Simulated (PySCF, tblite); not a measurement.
# C4H11FGe2O: geometry, infrared bands and NMR shifts

What infrared bands and NMR shifts should C4H11FGe2O (`C[C@]1(F)[CH2][Ge@@H]([O][GeH3])[CH2]1`) show?

Programs: tblite 0.8.0 and PySCF 2.14.0, with density-fitted response routines of our own. Each step states its level of theory. These are calculated values for one molecule in the gas phase, unless marked as measured. Atoms are numbered from 0 throughout.

## Step 1: Starting geometry

19 atoms, charge 0, multiplicity 1; geometry from: force field or distance geometry start.

Bonds of the start (Å): C0–C1 1.53, C1–F2 1.37, C1–C3 1.54, C3–Ge4 1.93, Ge4–O5 1.79, O5–Ge6 1.79, Ge4–C7 1.93, C7–C1 1.54, C0–H8 1.11, C0–H9 1.11, C0–H10 1.12, C3–H11 1.13, C3–H12 1.10, Ge4–H13 1.54, Ge6–H14 1.55, Ge6–H15 1.54, Ge6–H16 1.56, C7–H17 1.11, C7–H18 1.12.

## Step 2: Geometry optimisation with GFN2-xTB

The job: settings as JSON, then the geometry in Å.

```
{"job": {"kind": "relax", "xc": "GFN2-xTB", "basis": "xTB"}, "charge": 0, "multiplicity": 1}
C     -2.683800    -0.606100     0.442600
C     -1.527500    -0.093900    -0.415600
F     -1.860100    -0.073200    -1.744000
C     -0.231100    -0.892600    -0.197800
Ge     0.795400     0.618600     0.439200
O      1.974100     1.178400    -0.792400
Ge     3.395600     0.106900    -0.585800
C     -0.982700     1.271700     0.057800
H     -2.970800    -1.630900     0.123100
H     -2.422400    -0.629100     1.524800
H     -3.571800     0.064000     0.310000
H     -0.314400    -1.678800     0.604200
H      0.178700    -1.303200    -1.127200
H      1.235800     0.615000     1.916700
H      2.979000    -1.360400    -0.836100
H      4.490100     0.504400    -1.588100
H      3.963300     0.251700     0.857300
H     -0.980300     2.012200    -0.765000
H     -1.476800     1.654800     0.981100
```

Started as:

```console
> OMP_NUM_THREADS=1 python probes_run.py task.json out
```

One launch serves the whole session: the jobs run in the order shown.

What it wrote:

```text
step      E/eV     max force
  0    -729.48113    2.300
  1    -729.69805    0.992
  2    -729.81413    0.862
  3    -729.91224    0.769
  4    -729.98490    0.570
  5    -730.01874    0.419
  6    -730.04746    0.427
  7    -730.06949    0.345
  8    -730.08408    0.258
  9    -730.09229    0.239
 10    -730.09867    0.229
 11    -730.10611    0.217
 12    -730.11502    0.228
 13    -730.12453    0.220
 14    -730.13331    0.203
 15    -730.14029    0.175
 16    -730.14562    0.151
 17    -730.15076    0.154
 18    -730.15665    0.181
 19    -730.16307    0.199
 20    -730.16924    0.221
 21    -730.17472    0.196
 22    -730.18007    0.184
 23    -730.18550    0.187
 24    -730.19010    0.128
 25    -730.19386    0.123
 26    -730.19804    0.184
 27    -730.20370    0.259
 28    -730.21047    0.257
 29    -730.21628    0.182
 30    -730.21994    0.114
 31    -730.22268    0.157
 32    -730.22529    0.148
 33    -730.22736    0.109
 34    -730.22894    0.089
 35    -730.23070    0.104
 36    -730.23351    0.181
 37    -730.23803    0.240
 38    -730.24391    0.224
 39    -730.24940    0.157
 40    -730.25355    0.146
 41    -730.25741    0.181
 42    -730.26218    0.207
 43    -730.26743    0.244
 44    -730.27411    0.173
 45    -730.28291    0.305
 46    -730.28759    0.290
 47    -730.29318    0.206
 48    -730.29606    0.189
 49    -730.29918    0.160
 50    -730.30180    0.128
 51    -730.30423    0.161
 52    -730.30686    0.168
 53    -730.30913    0.125
 54    -730.31105    0.088
 55    -730.31276    0.090
 56    -730.31469    0.137
 57    -730.31717    0.161
 58    -730.31709    0.217
 59    -730.32220    0.139
 60    -730.32520    0.149
 61    -730.33220    0.161
 62    -730.33531    0.145
 63    -730.33977    0.109
 64    -730.34162    0.097
 65    -730.34317    0.100
 66    -730.34445    0.115
 67    -730.34627    0.103
 68    -730.34822    0.075
 69    -730.35030    0.099
 70    -730.35120    0.086
 71    -730.35352    0.087
 72    -730.35524    0.106
 73    -730.35698    0.132
 74    -730.35861    0.132
 75    -730.36007    0.095
 76    -730.36107    0.080
 77    -730.36168    0.064
 78    -730.36215    0.057
 79    -730.36251    0.034
 80    -730.36272    0.038
 81    -730.36292    0.031
 82    -730.36309    0.022
 83    -730.36321    0.020
 84    -730.36328    0.017
 85    -730.36332    0.019
 86    -730.36337    0.021
 87    -730.36343    0.018
 88    -730.36349    0.022
 89    -730.36354    0.020
 90    -730.36360    0.017
 91    -730.36367    0.018
 92    -730.36374    0.022
 93    -730.36381    0.024
 94    -730.36389    0.021
 95    -730.36398    0.020
 96    -730.36409    0.024
 97    -730.36424    0.032
 98    -730.36443    0.033
 99    -730.36464    0.034
100    -730.36484    0.032
101    -730.36503    0.025
102    -730.36524    0.040
103    -730.36548    0.044
104    -730.36572    0.050
105    -730.36591    0.038
106    -730.36603    0.021
107    -730.36612    0.026
108    -730.36620    0.034
109    -730.36630    0.033
110    -730.36642    0.022
111    -730.36655    0.031
112    -730.36667    0.033
113    -730.36682    0.030
114    -730.36696    0.029
115    -730.36707    0.024
116    -730.36714    0.021
117    -730.36719    0.018
118    -730.36725    0.017
119    -730.36731    0.018
120    -730.36738    0.018
121    -730.36742    0.015
122    -730.36745    0.011
123    -730.36748    0.012
124    -730.36751    0.014
125    -730.36756    0.016
126    -730.36761    0.020
127    -730.36769    0.024
128    -730.36778    0.026
129    -730.36788    0.028
130    -730.36800    0.029
131    -730.36811    0.023
132    -730.36820    0.018
133    -730.36826    0.017
134    -730.36831    0.013
135    -730.36835    0.011
136    -730.36837    0.011
137    -730.36839    0.011
138    -730.36841    0.009
```

Hardware: 1 thread of Arm Neoverse V1, shared host.

The steps of the relaxation: (not every step is listed)

| step | energy from step 0 (eV) | largest force (eV/Å) |
| --- | --- | --- |
| 0 | 0.0000 | 2.3002 |
| 1 | -0.2169 | 0.9921 |
| 2 | -0.3330 | 0.8620 |
| 3 | -0.4311 | 0.7690 |
| 4 | -0.5038 | 0.5695 |
| 5 | -0.5376 | 0.4193 |
| 6 | -0.5663 | 0.4270 |
| 7 | -0.5884 | 0.3454 |
| 8 | -0.6029 | 0.2578 |
| 20 | -0.6881 | 0.2214 |
| 32 | -0.7442 | 0.1481 |
| 44 | -0.7930 | 0.1726 |
| 56 | -0.8336 | 0.1368 |
| 68 | -0.8671 | 0.0751 |
| 80 | -0.8816 | 0.0382 |
| 92 | -0.8826 | 0.0220 |
| 104 | -0.8846 | 0.0495 |
| 116 | -0.8860 | 0.0205 |
| 128 | -0.8867 | 0.0262 |
| 133 | -0.8871 | 0.0171 |
| 134 | -0.8872 | 0.0130 |
| 135 | -0.8872 | 0.0112 |
| 136 | -0.8872 | 0.0109 |
| 137 | -0.8873 | 0.0109 |
| 138 | -0.8873 | 0.0095 |

Close pairs (by a distance rule), those that changed most:

| bond | before (Å) | after (Å) | change (Å) |
| --- | --- | --- | --- |
| Ge6–H16 | 1.557 | 1.494 | -0.063 |
| Ge4–C7 | 1.932 | 1.995 | +0.063 |
| C3–Ge4 | 1.935 | 1.996 | +0.061 |
| Ge6–H14 | 1.546 | 1.501 | -0.045 |
| O5–Ge6 | 1.792 | 1.749 | -0.043 |
| C3–H11 | 1.126 | 1.087 | -0.039 |
| Ge4–O5 | 1.794 | 1.756 | -0.038 |
| Ge6–H15 | 1.536 | 1.501 | -0.036 |

The next job starts from the end point, and lists it.

## Step 3: Infrared spectrum with GFN2-xTB

The job: settings as JSON, then the geometry in Å.

```
{"job": {"kind": "ir", "xc": "GFN2-xTB", "basis": "xTB"}, "charge": 0, "multiplicity": 1}
C     -2.689854    -0.272034     0.440642
C     -1.423888    -0.204674    -0.391439
F     -1.779970    -0.367213    -1.726999
C     -0.392911    -1.269937     0.024578
Ge     0.620859     0.152983     0.989690
O      2.341694     0.315595     0.678782
Ge     3.421174     0.366954    -0.696130
C     -0.661797     1.118200    -0.195430
H     -3.179886    -1.232778     0.298545
H     -2.430993    -0.149965     1.490072
H     -3.377163     0.517059     0.143628
H     -0.829764    -2.126796     0.530727
H      0.146653    -1.624937    -0.854472
H      0.600545     0.288776     2.502553
H      3.161754    -0.825702    -1.569285
H      3.179115     1.648286    -1.439060
H      4.764149     0.323032    -0.042872
H     -0.194567     1.416186    -1.134972
H     -1.284956     1.936215     0.156274
```

What it wrote:

```text
mode    cm-1     km/mol
  1     -20.8      0.89
  2      28.8      1.67
  3      49.4      1.38
  4      75.2      0.90
  5     155.7     12.98
  6     166.4      8.51
  7     229.1      0.05
  8     272.0      6.23
  9     309.2      4.06
 10     346.7     16.21
 11     392.6     15.18
 12     416.6      0.75
 13     441.8      5.20
 14     491.5     56.71
 15     577.0    190.14
 16     582.7    105.31
 17     592.6     82.96
 18     620.2    501.87
 19     653.9      8.99
 20     663.9     16.08
 21     677.4    297.79
 22     745.7     31.06
 23     786.7     51.77
 24     795.8    176.01
 25     808.4    175.91
 26     823.9      9.84
 27     918.1     59.94
 28     954.6      0.37
 29     977.1     23.13
 30    1020.0      6.04
 31    1091.6     11.15
 32    1127.7      5.03
 33    1190.0     24.78
 34    1200.1     70.79
 35    1251.0     28.46
 36    1394.0     12.41
 37    1423.4     12.29
 38    1429.9      2.57
 39    1472.1      0.13
 40    1490.3      4.14
 41    1842.5    409.49
 42    1936.1    108.11
 43    2007.6    490.31
 44    2052.5    437.96
 45    2970.6      0.27
 46    2973.6     38.19
 47    3004.4     29.33
 48    3005.0     12.54
 49    3026.6     24.38
 50    3033.7     25.13
 51    3037.6     25.03
```

The strongest bands and the atoms that carry them (share of the mass-weighted mode):

| cm⁻¹ | km/mol | atoms |
| --- | --- | --- |
| 577 | 190.1 | H16 30 %, H13 19 %, H14 18 %, O5 16 % |
| 620 | 501.9 | O5 27 %, H14 21 %, H13 18 %, H15 13 % |
| 677 | 297.8 | H13 40 %, O5 33 % |
| 796 | 176.0 | H16 57 %, H14 21 %, H15 20 % |
| 808 | 175.9 | H15 50 %, H14 45 % |
| 1842 | 409.5 | H13 98 % |
| 2008 | 490.3 | H15 49 %, H14 49 % |
| 2052 | 438.0 | H16 84 % |

## Step 4: Shielding tensors: PBE0/pcSseg-1

The job, as its differences from that of step 3:

```diff
@@ -1,2 +1,2 @@
-{"job": {"kind": "ir", "xc": "GFN2-xTB", "basis": "xTB"}, "charge": 0, "multiplicity": 1}
+{"job": {"kind": "nmr", "xc": "PBE0", "basis": "pcSseg-1"}, "charge": 0, "multiplicity": 1}
 C     -2.689854    -0.272034     0.440642
```

With the program's defaults for keys left out, this is: GIAO PBE0/pcSseg-1 NMR shielding, non-relativistic, gas phase.

What it wrote:

```text
coarse grid: 73224 points
cycle   1  E = -4486.5085998195  dE = -4.267e-01  |g| = 1.550e+00  |ddm| = 4.120e+00
cycle   2  E = -4486.0418317648  dE =  4.668e-01  |g| = 2.176e+00  |ddm| = 2.274e+00
cycle   3  E = -4486.7234116572  dE = -6.816e-01  |g| = 4.859e-01  |ddm| = 1.797e+00
cycle   4  E = -4486.7660517317  dE = -4.264e-02  |g| = 1.023e-01  |ddm| = 4.056e-01
cycle   5  E = -4486.7675575500  dE = -1.506e-03  |g| = 2.329e-02  |ddm| = 8.660e-02
cycle   6  E = -4486.7676541956  dE = -9.665e-05  |g| = 7.436e-03  |ddm| = 2.410e-02
cycle   7  E = -4486.7676619639  dE = -7.768e-06  |g| = 9.402e-04  |ddm| = 5.306e-03
final grid: 152816 points
cycle   8  E = -4486.7676723391  dE = -9.913e-09  |g| = 1.290e-03  |ddm| = 3.217e-03
cycle   9  E = -4486.7676718693  dE =  4.698e-07  |g| = 2.035e-03  |ddm| = 2.482e-03
cycle  10  E = -4486.7676726499  dE = -7.806e-07  |g| = 2.214e-04  |ddm| = 1.548e-03
cycle  11  E = -4486.7676726580  dE = -8.182e-09  |g| = 5.054e-05  |ddm| = 1.728e-04
cycle  12  E = -4486.7676726584  dE = -3.838e-10  |g| = 8.208e-06  |ddm| = 4.085e-05
converged SCF energy = -4486.7676726584

GIAO shielding tensors (ppm)
atom      isotropic    diamagn.    paramagn.     s11        s22        s33       span
  0 C      154.429     250.145     -95.716    135.378    146.126    181.781     46.403
  1 C       94.570     246.005    -151.436     65.306     68.370    150.033     84.727
  2 F      304.539     475.470    -170.931    260.209    300.223    353.185     92.977
  3 C      142.697     254.840    -112.143    104.427    140.169    183.496     79.069
  4 Ge    1338.563    2756.655   -1418.091   1183.206   1193.123   1639.361    456.155
  5 O      334.892     409.637     -74.745    254.617    366.402    383.658    129.040
  6 Ge    1409.996    2756.219   -1346.223   1291.257   1305.181   1633.550    342.293
  7 C      142.088     254.841    -112.753    104.956    139.823    181.484     76.528
  8 H       30.125      29.491       0.633     26.261     27.800     36.314     10.053
  9 H       30.715      31.104      -0.389     26.741     30.303     35.101      8.360
 10 H       30.129      29.505       0.624     26.251     27.807     36.330     10.079
 11 H       29.584      32.784      -3.200     25.133     28.117     35.501     10.368
 12 H       28.791      32.966      -4.174     25.035     28.770     32.569      7.534
 13 H       25.945      29.025      -3.080     17.559     22.759     37.517     19.958
 14 H       26.593      29.497      -2.905     19.314     23.667     36.797     17.483
 15 H       26.643      29.171      -2.528     19.572     23.141     37.216     17.645
 16 H       26.713      27.933      -1.220     19.335     22.285     38.518     19.183
 17 H       28.888      33.143      -4.255     25.084     28.891     32.691      7.607
 18 H       29.549      32.831      -3.282     25.123     28.128     35.396     10.273
```

Run time: 61 s. Hardware: 1 thread of Arm Neoverse V1, shared host; peak memory 1.1 GiB.

Shifts follow as δ = σ(reference) − σ, with reference shieldings (ppm) from runs at the same level and on the same kind of geometry: ¹H TMS 31.72, ¹³C TMS 186.9, ¹⁹F CFCl3 170.9, ¹⁷O H2O 336.1, ⁷³Ge GeMe4 1331. The references are single molecules in the gas phase, so shifts against H2O, NH3, PH3, H3PO4 or CFCl3 are not on the usual liquid scales and can be off by tens of ppm. Atoms listed in one row are averaged.

| atoms | environment | σ (ppm) | δ (ppm) |
| --- | --- | --- | --- |
| C1 | fully substituted sp3 carbon bonded to F | 94.6 | 92.4 |
| C3, C7 | sp3 CH2 bonded to Ge | 142.4 | 44.5 |
| C0 | methyl carbon | 154.4 | 32.5 |
| H13 | hydrogen on a germanium bonded to 2 C, O, in a 4-membered ring | 25.94 | 5.77 |
| H14, H15, H16 | hydrogen on a germanium bonded to O | 26.65 | 5.07 |
| H12, H17 | hydrogen on an sp3 CH2 bonded to Ge | 28.84 | 2.88 |
| H11, H18 | hydrogen on an sp3 CH2 bonded to Ge | 29.57 | 2.15 |
| H8, H9, H10 | hydrogen on a methyl carbon | 30.32 | 1.39 |
| F2 | fluorine on an sp3 carbon | 304.5 | -133.6 |
| Ge4 | germanium bonded to 2 C, O, H, in a 4-membered ring | 1339 | -8 |
| Ge6 | germanium bonded to O, 3 H | 1410 | -79 |
| O5 | oxygen bonded to 2 Ge | 334.9 | 1.2 |

The run also stored atomic charges by several schemes (e):

| atoms | Mulliken | IAO | Hirshfeld | ESP fit |
| --- | --- | --- | --- | --- |
| C0 | -0.19 | -0.43 | -0.13 | -0.59 |
| C1 | 0.02 | 0.33 | 0.10 | 0.72 |
| F2 | -0.33 | -0.34 | -0.13 | -0.33 |
| C3, C7 | -0.40 | -0.55 | -0.17 | -0.63 |
| Ge4 | 0.86 | 0.95 | 0.44 | 0.68 |
| O5 | -0.92 | -0.81 | -0.35 | -0.50 |
| Ge6 | 0.55 | 0.74 | 0.39 | 0.46 |

Mayer bond orders: C0–C1 1.00, C1–F2 0.86, C1–C3 0.95, C3–Ge4 0.93, Ge4–O5 0.82, O5–Ge6 0.80, Ge4–C7 0.93, C7–C1 0.95.

Ring of atoms C1, C3, Ge4, C7: NICS(0) -3.1, NICS(1) -2.2, NICS(1)zz 2.0 ppm (means of both faces; NICS(1) differs between them: -3.6 and -0.7).

The two faces differ (NICS(1)zz 5.5 and -1.4 ppm).

## Step 5: Results

```
                                                               quantity                             value
                              strongest single infrared mode (GFN2-xTB)              620 cm⁻¹, 502 km/mol
                                           zero-point energy (GFN2-xTB)                     82.2 kcal/mol
¹³C shifts against TMS (PBE0/pcSseg-1, means over atoms taken as alike)              92.4, 44.5, 32.5 ppm
 ¹H shifts against TMS (PBE0/pcSseg-1, means over atoms taken as alike)  5.77, 5.07, 2.88, 2.15, 1.39 ppm
                               ¹⁹F shifts against CFCl3 (PBE0/pcSseg-1)                        -133.6 ppm
                              ⁷³Ge shifts against GeMe4 (PBE0/pcSseg-1)                       -8, -79 ppm
                                 ¹⁷O shifts against H2O (PBE0/pcSseg-1)                           1.2 ppm
```

In words: Over 138 steps the energy fell by 0.887 eV; of the close pairs, Ge6–H16 changed most, 1.557 to 1.494 Å. The lowest mode is imaginary (21i cm⁻¹), so the xTB geometry is not a minimum. The strongest single mode, at 620 cm⁻¹, is spread over several atoms, O5, H14, H13, H15 among them. Unscaled tight-binding wavenumbers are off by several per cent, some by more. Its intensities can rank the bands wrongly. At PBE0/pcSseg-1: The widest tensor belongs to Ge4: span 456 ppm, with a paramagnetic part of -1418 ppm. Spin-orbit coupling is left out, which matters for shieldings and couplings at and beside the heavy atoms.
